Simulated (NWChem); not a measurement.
System: C₃H₅F; SMILES FC1CC1

```xyz
9

F     -0.1988    -1.4616     0.0000
C      0.4689    -0.2629     0.0000
C     -0.1329     0.8785    -0.7616
C     -0.1329     0.8785     0.7616
H      1.5640    -0.4069     0.0000
H      0.5336     1.5663    -1.3053
H     -1.0949     0.6765    -1.2576
H     -1.0949     0.6765     1.2576
H      0.5336     1.5663     1.3053
```
Atoms are numbered in this order, from 1.

All runs: NWChem. Structure relaxed at the PBE-D3(BJ)/def2-SVP level. Level: PBE/def2-SVP with SMD (1 M gas to 1 M solution), gas-phase geometry.

Q: Order these by “solvation free energy (kcal/mol)”, lowest first: ethyl acetate; dimethyl sulfoxide; water.

A: ethyl acetate (-3.6), dimethyl sulfoxide (-2.6), water (-0.4)
